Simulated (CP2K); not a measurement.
# PM6 run of BSiH4O2F (SMILES OB(F)O[SiH3]), part 2 of 2

CP2K 2026.2. Earlier steps stand in the parts before.

### Step 3. The doublet cation

File molecule.xyz:

```xyz
9

O     -1.614100     0.556700     0.394000
B     -0.395400     1.157100     0.352700
F     -0.277300     2.450800     0.657900
O      0.708900     0.466900     0.006200
Si     0.934200    -1.114900    -0.425000
H     -2.322500     1.149900     0.654100
H      2.381900    -1.273900    -0.690900
H      0.154500    -1.427600    -1.647800
H      0.518200    -2.011000     0.681800
```

File job.inp:

```
&GLOBAL
   PROJECT job
   RUN_TYPE ENERGY
   PRINT_LEVEL MEDIUM
&END

&FORCE_EVAL
   METHOD QUICKSTEP
   &DFT
      CHARGE 1
      MULTIPLICITY 2
      UKS T
      &QS
         METHOD PM6
         EPS_DEFAULT 1.0E-10
         &SE
            &COULOMB
               CUTOFF [angstrom] 50
               RC_RANGE [angstrom] 0
            &END
            &EXCHANGE
               CUTOFF [angstrom] 50
               RC_RANGE [angstrom] 0
            &END
         &END
      &END
      &POISSON
         PERIODIC NONE
         POISSON_SOLVER ANALYTIC
      &END
      &SCF
         SCF_GUESS ATOMIC
         EPS_SCF 1.0E-06
         MAX_SCF 50
         &OT
            MINIMIZER DIIS
            PRECONDITIONER FULL_SINGLE_INVERSE
         &END
         &OUTER_SCF
            EPS_SCF 1.0E-06
            MAX_SCF 8
         &END
      &END
      &PRINT
         &MOMENTS
            PERIODIC F
            REFERENCE COM
            MAX_MOMENT 1
         &END
         &MO_CUBES
            NLUMO 3
            NHOMO -1
            WRITE_CUBE F
         &END
         &HIRSHFELD OFF
         &END
      &END
   &END
   &SUBSYS
      &CELL
         ABC 16.7 16.5 14.3
         PERIODIC NONE
      &END
      &TOPOLOGY
         COORD_FILE_NAME molecule.xyz
         COORD_FILE_FORMAT XYZ
         &CENTER_COORDINATES
         &END
      &END
   &END
&END
```

On the command line:

```bash
$ OMP_NUM_THREADS=1 cp2k.psmp job.inp > job.out
```

Output:

```text
CP2K| version string:                                       CP2K version 2026.2
 CP2K| Input file name                                                   job.inp

 GLOBAL| Basis set file name                                           BASIS_SET
 GLOBAL| Potential file name                                           POTENTIAL
 GLOBAL| Coordinate file name                                       molecule.xyz
 GLOBAL| Method name                                                        CP2K
 GLOBAL| Project name                                                        job
 GLOBAL| Run type                                                         ENERGY
 GLOBAL| FFT library                                                       FFTW3
 GLOBAL| Diagonalization library                                       ScaLAPACK
 GLOBAL| Global print level                                               MEDIUM
 GLOBAL| Total number of message passing processes                             1
 GLOBAL| Number of threads for this process                                    1
 GLOBAL| CPU model name                     Intel(R) Xeon(R) Processor @ 2.70GHz

 CELL| Volume [angstrom^3]:                                          3940.365000
 CELL| Vector a [angstrom]:      16.700     0.000     0.000   |a| =    16.700000
 CELL| Vector b [angstrom]:       0.000    16.500     0.000   |b| =    16.500000
 CELL| Vector c [angstrom]:       0.000     0.000    14.300   |c| =    14.300000
 CELL| Angle (b,c), alpha [degree]:                                    90.000000
 CELL| Angle (a,c), beta  [degree]:                                    90.000000
 CELL| Angle (a,b), gamma [degree]:                                    90.000000
 CELL| Numerically orthorhombic:                                             YES
 CELL| Periodicity                                                          NONE

 GENERATE|  Preliminary Number of Bonds generated:                             0
 GENERATE|  Achieved consistency in connectivity generation.

                                   2008 - 2015

 SEMIEMPIRICAL|                             Coulomb Integral cutoff/taper values
 SEMIEMPIRICAL| Cutoff [a.u.]                                             94.486
 SEMIEMPIRICAL| Taper  [a.u.]                                             94.486
 SEMIEMPIRICAL| Range  [a.u.]                                              0.000

 SEMIEMPIRICAL|                            Exchange Integral cutoff/taper values
 SEMIEMPIRICAL| Cutoff [a.u.]                                             94.486
 SEMIEMPIRICAL| Taper  [a.u.]                                             94.486
 SEMIEMPIRICAL| Range  [a.u.]                                              0.000

 ATOMIC KIND INFORMATION

  1. Atomic kind: O                                     Number of atoms:       2

     Orbital Basis Set                                             Oxygen_STO-6G

       Number of orbital shell sets:                                           2
       Number of orbital shells:                                               2
       Number of primitive Cartesian functions:                               12
       Number of Cartesian basis functions:                                    4
       Number of spherical basis functions:                                    4
       Norm type:                                                              2

     AE Potential information for                                         Oxygen
       Gaussian exponent of the core charge distribution:               3.753049
       Electronic configuration (s p d ...):                       2   4   0   0

  2. Atomic kind: B                                     Number of atoms:       1

     Orbital Basis Set                                              Boron_STO-6G

       Number of orbital shell sets:                                           2
       Number of orbital shells:                                               2
       Number of primitive Cartesian functions:                               12
       Number of Cartesian basis functions:                                    4
       Number of spherical basis functions:                                    4
       Norm type:                                                              2

     AE Potential information for                                          Boron
       Gaussian exponent of the core charge distribution:               2.974420
       Electronic configuration (s p d ...):                       2   1   0   0

  3. Atomic kind: F                                     Number of atoms:       1

     Orbital Basis Set                                           Fluorine_STO-6G

       Number of orbital shell sets:                                           2
       Number of orbital shells:                                               2
       Number of primitive Cartesian functions:                               12
       Number of Cartesian basis functions:                                    4
       Number of spherical basis functions:                                    4
       Norm type:                                                              2

     AE Potential information for                                       Fluorine
       Gaussian exponent of the core charge distribution:               3.858025
       Electronic configuration (s p d ...):                       2   5   0   0

  4. Atomic kind: Si                                    Number of atoms:       1

     Orbital Basis Set                                            Silicon_STO-6G

[... 114 lines left out ...]
  Step     Update method      Time    Convergence         Total energy    Change
[... 14 lines left out ...]
  Total energy [eV]:                                        -1231.37913561811342
[... 2 lines left out ...]
  Heat of formation [kcal/mol]:                                -9.39879765500973
[... 1 line left out ...]
  outer SCF iter =    1 RMS gradient =   0.44E-04 energy =        -45.2523525488
[... 13 lines left out ...]
  Step     Update method      Time    Convergence         Total energy    Change
[... 14 lines left out ...]
  Total energy [eV]:                                        -1231.32343522830911
[... 2 lines left out ...]
  Heat of formation [kcal/mol]:                                -8.11431604990037
[... 1 line left out ...]
  outer SCF iter =    2 RMS gradient =   0.18E-02 energy =        -45.2503055971
[... 13 lines left out ...]
  Step     Update method      Time    Convergence         Total energy    Change
[... 20 lines left out ...]
  Total energy [eV]:                                        -1231.38021246063681
[... 2 lines left out ...]
  Heat of formation [kcal/mol]:                                -9.42363023549583
[... 1 line left out ...]
  outer SCF iter =    3 RMS gradient =   0.13E-04 energy =        -45.2523921221
[... 13 lines left out ...]
  Step     Update method      Time    Convergence         Total energy    Change
[... 20 lines left out ...]
  Total energy [eV]:                                        -1231.38022854805718
[... 2 lines left out ...]
  Heat of formation [kcal/mol]:                                -9.42400122024803
[... 1 line left out ...]
  outer SCF iter =    4 RMS gradient =   0.13E-04 energy =        -45.2523927133
[... 13 lines left out ...]
  Step     Update method      Time    Convergence         Total energy    Change
[... 22 lines left out ...]
  Total energy [eV]:                                        -1229.78815329328586
[... 1 line left out ...]
  Atomic reference energy [eV]:                              1230.97156520916838
  Heat of formation [kcal/mol]:                                27.29012925323860

  outer SCF iter =    5 RMS gradient =   0.10E-01 energy =        -45.1938850217

  ----------------------------------- OT ---------------------------------------
  Minimizer      : DIIS                : direct inversion
                                         in the iterative subspace
                                         using   7 DIIS vectors
                                         safer DIIS on
  Preconditioner : FULL_SINGLE_INVERSE : inversion of
                                         H + eS - 2*(Sc)(c^T*H*c+const)(Sc)^T
  Precond_solver : DEFAULT
  stepsize       :    0.08000000                  energy_gap     :    0.08000000
  eps_taylor     :   0.10000E-15                  max_taylor     :             4
  ----------------------------------- OT ---------------------------------------

  Step     Update method      Time    Convergence         Total energy    Change
  ------------------------------------------------------------------------------
     1 OT DIIS     0.80E-01    0.0     0.00001529       -45.2523933821 -5.85E-02
     2 OT DIIS     0.80E-01    0.0     0.00001500       -45.2523933978 -1.57E-08
     3 OT DIIS     0.80E-01    0.0     0.00001361       -45.2523935362 -1.38E-07
[... 46 lines of this table left out ...]
    50 OT SD       0.80E-01    0.0     0.00001307       -45.2524312228 -3.41E-06

  Leaving inner SCF loop after reaching    50 steps.

  Core-core repulsion energy [eV]:                           1985.32851307532110
  Core Hamiltonian energy [eV]:                             -2051.55994618172008
  Two-electron integral energy [eV]:                        -2330.29968668174843
  Electronic energy [eV]:                                   -3216.70978952259429

  Total energy [eV]:                                        -1231.38127644727342

  Atomic reference energy [eV]:                              1230.97156520916838
  Heat of formation [kcal/mol]:                                -9.44816635216258

  outer SCF iter =    6 RMS gradient =   0.13E-04 energy =        -45.2524312228

  ----------------------------------- OT ---------------------------------------
  Minimizer      : DIIS                : direct inversion
                                         in the iterative subspace
                                         using   7 DIIS vectors
                                         safer DIIS on
  Preconditioner : FULL_SINGLE_INVERSE : inversion of
                                         H + eS - 2*(Sc)(c^T*H*c+const)(Sc)^T
  Precond_solver : DEFAULT
  stepsize       :    0.08000000                  energy_gap     :    0.08000000
  eps_taylor     :   0.10000E-15                  max_taylor     :             4
  ----------------------------------- OT ---------------------------------------

  Step     Update method      Time    Convergence         Total energy    Change
  ------------------------------------------------------------------------------
     1 OT DIIS     0.80E-01    0.0     0.00001262       -45.2524312341 -1.13E-08
     2 OT DIIS     0.80E-01    0.0     0.00001225       -45.2524312440 -9.91E-09
     3 OT DIIS     0.80E-01    0.0     0.00001043       -45.2524313261 -8.21E-08
[... 24 lines of this table left out ...]
    28 OT DIIS     0.80E-01    0.0     0.00000090       -45.2524430597 -7.33E-08

  *** SCF run converged in    28 steps ***

  Core-core repulsion energy [eV]:                           1985.32851307532110
  Core Hamiltonian energy [eV]:                             -2051.59680284086107
  Two-electron integral energy [eV]:                        -2330.22661755605486
  Electronic energy [eV]:                                   -3216.71011161888873

  Total energy [eV]:                                        -1231.38159854356763

  Atomic reference energy [eV]:                              1230.97156520916838
  Heat of formation [kcal/mol]:                                -9.45559406975104

  outer SCF iter =    7 RMS gradient =   0.90E-06 energy =        -45.2524430597
  outer SCF loop converged in   7 iterations or  328 steps

 POPULATION ANALYSIS

 # Atom  Element  Kind  Atomic population (alpha,beta)   Net charge  Spin moment
      1     O        1           3.273653     3.265582    -0.539235     0.008071
      4     O        1           3.279700     3.230761    -0.510461     0.048939
      2     B        2           1.132010     1.135906     0.732084    -0.003896
[... 5 lines of this table left out ...]
      9     H        5           0.542806     0.422366     0.034827     0.120440
 # Total charge and spin        15.000000    14.000000     1.000000

 SE_DIPOLE| Dipole type                                             non-periodic
 SE_DIPOLE| Moment [a.u.]          -1.63893204       2.95948503       1.00789984
 SE_DIPOLE| Moment [Debye]         -4.16574933       7.52225992       2.56182562
 SE_DIPOLE| Derivative [a.u.]       0.00000000       0.00000000       0.00000000

 *** WARNING in qs_scf_post_se.F:140 :: Printing of MO cube files not ***
 *** implemented for Semi-Empirical method.                           ***

 ENERGY| Total FORCE_EVAL ( QS ) energy [hartree]            -45.252443059667442

 MEMORY| Estimated peak process memory [MiB]                                 188

 -------------------------------------------------------------------------------
 ----                             MULTIGRID INFO                            ----
 -------------------------------------------------------------------------------
 total grid count     :          3660              cutoff [a.u.]            1.00

 -------------------------------------------------------------------------------
 -                                                                             -
 -                                T I M I N G                                  -
 -                                                                             -
 -------------------------------------------------------------------------------
 SUBROUTINE                       CALLS  ASD         SELF TIME        TOTAL TIME
                                MAXIMUM       AVERAGE  MAXIMUM  AVERAGE  MAXIMUM
 CP2K                                 1  1.0    0.005    0.005    4.564    4.564
 qs_energies                          1  2.0    0.000    0.000    4.552    4.552
 scf_env_do_scf                       1  3.0    0.001    0.001    4.546    4.546
 scf_env_do_scf_inner_loop          328  4.0    0.033    0.033    4.472    4.472
 qs_scf_new_mos                     328  5.0    0.004    0.004    3.960    3.960
 qs_scf_loop_do_ot                  328  6.0    0.003    0.003    3.956    3.956
 ot_scf_mini                        328  7.0    0.007    0.007    3.735    3.735
 dbcsr_multiply_generic           11442 10.1    0.213    0.213    3.436    3.436
 ot_mini                            328  8.0    0.003    0.003    2.608    2.608
 qs_ot_get_derivative               656  9.0    0.004    0.004    2.150    2.150
 make_m2s                         22884 11.1    0.116    0.116    1.744    1.744
 qs_ot_get_derivative_taylor        530 10.0    0.009    0.009    1.162    1.162
 make_images                      22884 12.1    0.232    0.232    1.098    1.098
 multiply_cannon                  11442 11.1    0.346    0.346    0.738    0.738
 qs_ot_get_p                        670  8.0    0.003    0.003    0.719    0.719
 -------------------------------------------------------------------------------

 -------------------------------------------------------------------------------
```

It took 5.7 s on 1 thread of Intel Xeon at 2.70GHz, shared host; peak memory 0.19 GiB.

### Step 4. Outcome

The summary covers parts 1 to 2.

At PM6:

```
                                          quantity            value
                    singlet BSiH4O2F: total energy     -45.64999 Eh
                   singlet BSiH4O2F: dipole moment           1.55 D
               singlet BSiH4O2F: heat of formation  -258.9 kcal/mol
                      doublet cation: total energy     -45.25244 Eh
                 doublet cation: heat of formation    -9.5 kcal/mol
vertical ionisation energy (to the doublet cation)        10.818 eV
```

In words: Removing an electron at fixed nuclei costs 10.82 eV (1044 kJ/mol).
